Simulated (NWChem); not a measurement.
# sulfolane (C$_{4}$H$_{8}$O$_{2}$S); SMILES O=S1(=O)CCCC1

```xyz
15

O      1.1809     0.4924     1.5188
S      0.0000     0.0000     0.7903
O     -1.1809    -0.4924     1.5188
C     -0.5280     1.2559    -0.4507
C      0.0496     0.7709    -1.7848
C     -0.0496    -0.7709    -1.7848
C      0.5280    -1.2559    -0.4507
H     -1.6212     1.2542    -0.4450
H     -0.1542     2.2253    -0.1154
H     -0.4899     1.2106    -2.6295
H      1.0997     1.0750    -1.8694
H      0.4899    -1.2106    -2.6295
H     -1.0997    -1.0750    -1.8694
H      0.1542    -2.2253    -0.1154
H      1.6212    -1.2542    -0.4450
```
Atoms are numbered in this order, from 1.

All runs: NWChem. Pople sets run with spherical d functions. Geometry: optimised at B3LYP/6-31G* (spherical d). Level PBE/6-31G*: energy and gradient on several grids; changes count from the extra-fine grid, which is no exact limit either.

### Question
Which is the coarsest grid (medium; coarse; fine; xfine; xcoarse) from which on the energy stays within 50 μHa and each gradient component within 100 μHa/bohr of xfine?

### Answer
medium.
```tsv
grid	size of the energy change (μHa)	largest change of a gradient component (μHa/bohr)	time, medium = 1 (rough)
xcoarse	5000	3000	about 1
coarse	30	200	about 1
medium	< 10	60	about 1
fine	< 10	< 30	about 1
xfine	< 10	< 30	2
```
